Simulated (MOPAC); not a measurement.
**MNDOD run of C2H4Br2 (1,1-dibromoethane)**

Aim: the vertical ionisation energy of C2H4Br2 (1,1-dibromoethane) at MNDOD, from 2 runs. 

The results are computed with MOPAC 23.2.5.

7 further runs of the same task are left out: 7 set aside as unsound or not needed.

## Step 1: The system as given

The species is C2H4Br2 (8 atoms), meant as a singlet with charge 0. As SMILES, `CC(Br)Br`. The shape was relaxed beforehand at MNDOD.

Bond lengths: C1–C2 1.532 Å, C2–Br3 1.928 Å, C2–Br4 1.928 Å, C1–H5 1.109 Å, C1–H6 1.111 Å, C1–H7 1.111 Å, C2–H8 1.115 Å. Some angles: C1–C2–Br3 111.4°, C1–C2–Br4 111.3°, Br3–C2–Br4 110.6°, C1–C2–H8 110.8°, Br3–C2–H8 106.3°, Br4–C2–H8 106.3°, C2–C1–H5 112.5°, C2–C1–H6 110.6°, C2–C1–H7 110.6°, H5–C1–H6 107.9°.

## Step 2: The harmonic vibrations at MNDOD

job.mop reads:

```
thermo(298,398,100) force mndod aux(precision=6) t=10m threads=1


C 0.196950 1 0.842547 1 0.012497 1
C -0.180702 1 -0.637173 1 0.130503 1
Br 1.266612 1 -1.778402 1 -0.434936 1
Br -1.783922 1 -1.033641 1 -0.864202 1
H 0.417712 1 1.142378 1 -1.032459 1
H -0.627186 1 1.486974 1 0.385518 1
H 1.093219 1 1.067500 1 0.628729 1
H -0.395970 1 -0.907660 1 1.190536 1
```

Launch:

```sh
$ mopac job.mop
```

job.out:

```text
MOPAC v23.2.5
MNDOD CALCULATION RESULTS
[...]
           Empirical Formula: C2 H4 Br2  =     8 atoms
      MOLECULAR POINT GROUP   :   Cs
[...]
 DIPOLE           X         Y         Z       TOTAL
 POINT-CHG.    -1.025    -0.350     0.658     1.268
 HYBRID        -0.368    -0.274     0.514     0.689
 SUM           -1.393    -0.624     1.172     1.925
          GRADIENT NORM =   0.05284
[...]
          ZERO POINT ENERGY      36.866 KCAL/MOL
[...]
 FREQUENCY           180.31         C 1 -- C 2         +15.8% (157.6%)      0.1%
[...]
 FREQUENCY           192.84         C 1 -- H 5         +34.2% (329.8%)      0.0%
[...]
 FREQUENCY          3227.52         C 2 -- H 8         +94.4% ( 98.3%)    100.0%
[...]
 FREQUENCY          3256.67         C 1 -- H 7         +49.1% ( 72.1%)     97.3%
[...]
 FREQUENCY          3267.49         C 1 -- H 5         +57.6% ( 77.9%)     99.0%
[...]
 FREQUENCY          3337.51         C 1 -- H 5         +39.1% ( 60.6%)     97.1%
[...]
   TEMP. (K)   PARTITION FUNCTION   H.O.F.    ENTHALPY  HEAT CAPACITY ENTROPY
                                   KCAL/MOL   CAL/MOLE    CAL/K/MOL  CAL/K/MOL
 298.00  VIB.     0.4994D+01                  1426.1807     9.9505     7.9817
         ROT.     0.3404D+06                   888.3052     2.9809    28.2942
         INT.     0.1700D+07                  2314.4859    12.9314    36.2759
         TRA.     0.2490D+28                  1480.5087     4.9681    41.5953
         TOT.                       -6.846    3794.9946    17.8995    77.8712
 298.00  VIB.     0.4994D+01                  1426.1807     9.9505     7.9817
         ROT.     0.3404D+06                   888.3052     2.9809    28.2942
[...]
           FORCE CONSTANT IN CARTESIAN COORDINATES (Millidynes/A)
    ATOM   CHEMICAL       X               Y               Z
   NUMBER   SYMBOL  FORCE CONSTANT  FORCE CONSTANT  FORCE CONSTANT
      1       C        8.690652        9.068155        9.085225
      2       C        7.680936        5.738218        6.819840
      3      Br        0.931471        3.805287        0.353432
      4      Br        0.930728        1.456400        2.703062
      5       H        1.596373        1.715138        4.251509
      6       H        1.469713        5.332305        0.705907
      7       H        1.468784        1.955648        4.083494
      8       H        1.471831        1.787067        4.189950
[...]
 * JOB ENDED NORMALLY *
[...]
```

Run time: 0.22 s. Hardware: 1 thread of Arm Neoverse N1, shared host.

## Step 3: The doublet cation: a single-point energy at MNDOD

c2h4br2.mop reads:

```
MNDOD DISP CHARGE=1 1SCF UHF AUX(PRECISION=9) THREADS=1
C2H4Br2 energy

C      0.196950 +1     0.842547 +1     0.012497 +1
C     -0.180702 +1    -0.637173 +1     0.130503 +1
Br     1.266612 +1    -1.778402 +1    -0.434936 +1
Br    -1.783922 +1    -1.033641 +1    -0.864202 +1
H      0.417712 +1     1.142378 +1    -1.032459 +1
H     -0.627186 +1     1.486974 +1     0.385518 +1
H      1.093219 +1     1.067500 +1     0.628729 +1
H     -0.395970 +1    -0.907660 +1     1.190536 +1
```

Launch:

```sh
$ mopac c2h4br2.mop
```

c2h4br2.out:

```text
MOPAC v23.2.5
MNDOD CALCULATION RESULTS
[...]
           Empirical Formula: C2 H4 Br2  =     8 atoms
      MOLECULAR POINT GROUP   :   Cs
[...]
     SCF FIELD WAS ACHIEVED
[...]
                              SUM =        228.57228 KCAL/MOL = FINAL HEAT OF FORMATION
          TOTAL ENERGY            =       -800.17310 EV
          ELECTRONIC ENERGY       =      -2298.38450 EV
          CORE-CORE REPULSION     =       1498.21139 EV
          COSMO AREA              =        124.59 SQUARE ANGSTROMS
          COSMO VOLUME            =        116.22 CUBIC ANGSTROMS
          IONIZATION POTENTIAL    =         15.115880 EV
          ALPHA SOMO LUMO (EV)    =        -15.255 -6.254
          BETA  SOMO LUMO (EV)    =        -15.116 -9.962
          NO. OF ALPHA ELECTRONS  =         13
          NO. OF BETA  ELECTRONS  =         12
          MOLECULAR WEIGHT        =        187.8616         POINT GROUP:  Cs
[...]
                             CARTESIAN COORDINATES
   1    C        0.196950000     0.842547000     0.012497000
   2    C       -0.180702000    -0.637173000     0.130503000
   3   Br        1.266612000    -1.778402000    -0.434936000
   4   Br       -1.783922000    -1.033641000    -0.864202000
   5    H        0.417712000     1.142378000    -1.032459000
   6    H       -0.627186000     1.486974000     0.385518000
   7    H        1.093219000     1.067500000     0.628729000
   8    H       -0.395970000    -0.907660000     1.190536000
           Empirical Formula: C2 H4 Br2  =     8 atoms
      MOLECULAR POINT GROUP   :   Cs
[...]
              NET ATOMIC CHARGES AND DIPOLE CONTRIBUTIONS
  ATOM NO.   TYPE          CHARGE      No. of ELECS.   s-Pop       p-Pop       d-Pop
    1          C           0.005160        3.9948     1.22244     2.77240
    2          C          -0.226609        4.2266     1.31484     2.91177
    3         Br           0.202260        6.7977     1.96000     4.81352     0.02422
    4         Br           0.735639        6.2644     1.94854     4.29070     0.02512
    5          H           0.048200        0.9518     0.95180
    6          H           0.039460        0.9605     0.96054
    7          H           0.073115        0.9269     0.92689
    8          H           0.122775        0.8772     0.87722
 DIPOLE           X         Y         Z       TOTAL
 POINT-CHG.    -3.704     1.330    -0.281     3.945
 HYBRID         0.088     0.372     0.650     0.754
 SUM           -3.615     1.702     0.369     4.013
[...]
                    (S**2)  =    0.755815
[...]
 * JOB ENDED NORMALLY *
[...]
```

Wall time 0.28 s (1 thread of Arm Neoverse N1, shared host).

## Step 4: What came out

Level: MNDOD.

```
                                          quantity           value
                   run 2, MNDOD: heat of formation   -6.8 kcal/mol
          run 2, MNDOD: lowest harmonic wavenumber        180 cm⁻¹
         run 2, MNDOD: highest harmonic wavenumber       3338 cm⁻¹
                   run 2, MNDOD: zero-point energy    154.2 kJ/mol
                      doublet cation: total energy    -29.40582 Eh
        doublet cation: HOMO energy (over α and β)       -15.12 eV
        doublet cation: LUMO energy (over α and β)        -9.96 eV
                 doublet cation: heat of formation  228.6 kcal/mol
                              doublet cation: ⟨S²⟩           0.756
vertical ionisation energy (to the doublet cation)       10.209 eV
```

The vertical ionisation energy comes to 10.21 eV (235 kcal/mol). All 18 modes (run 2, MNDOD) are real, so the shape is a minimum at this level.
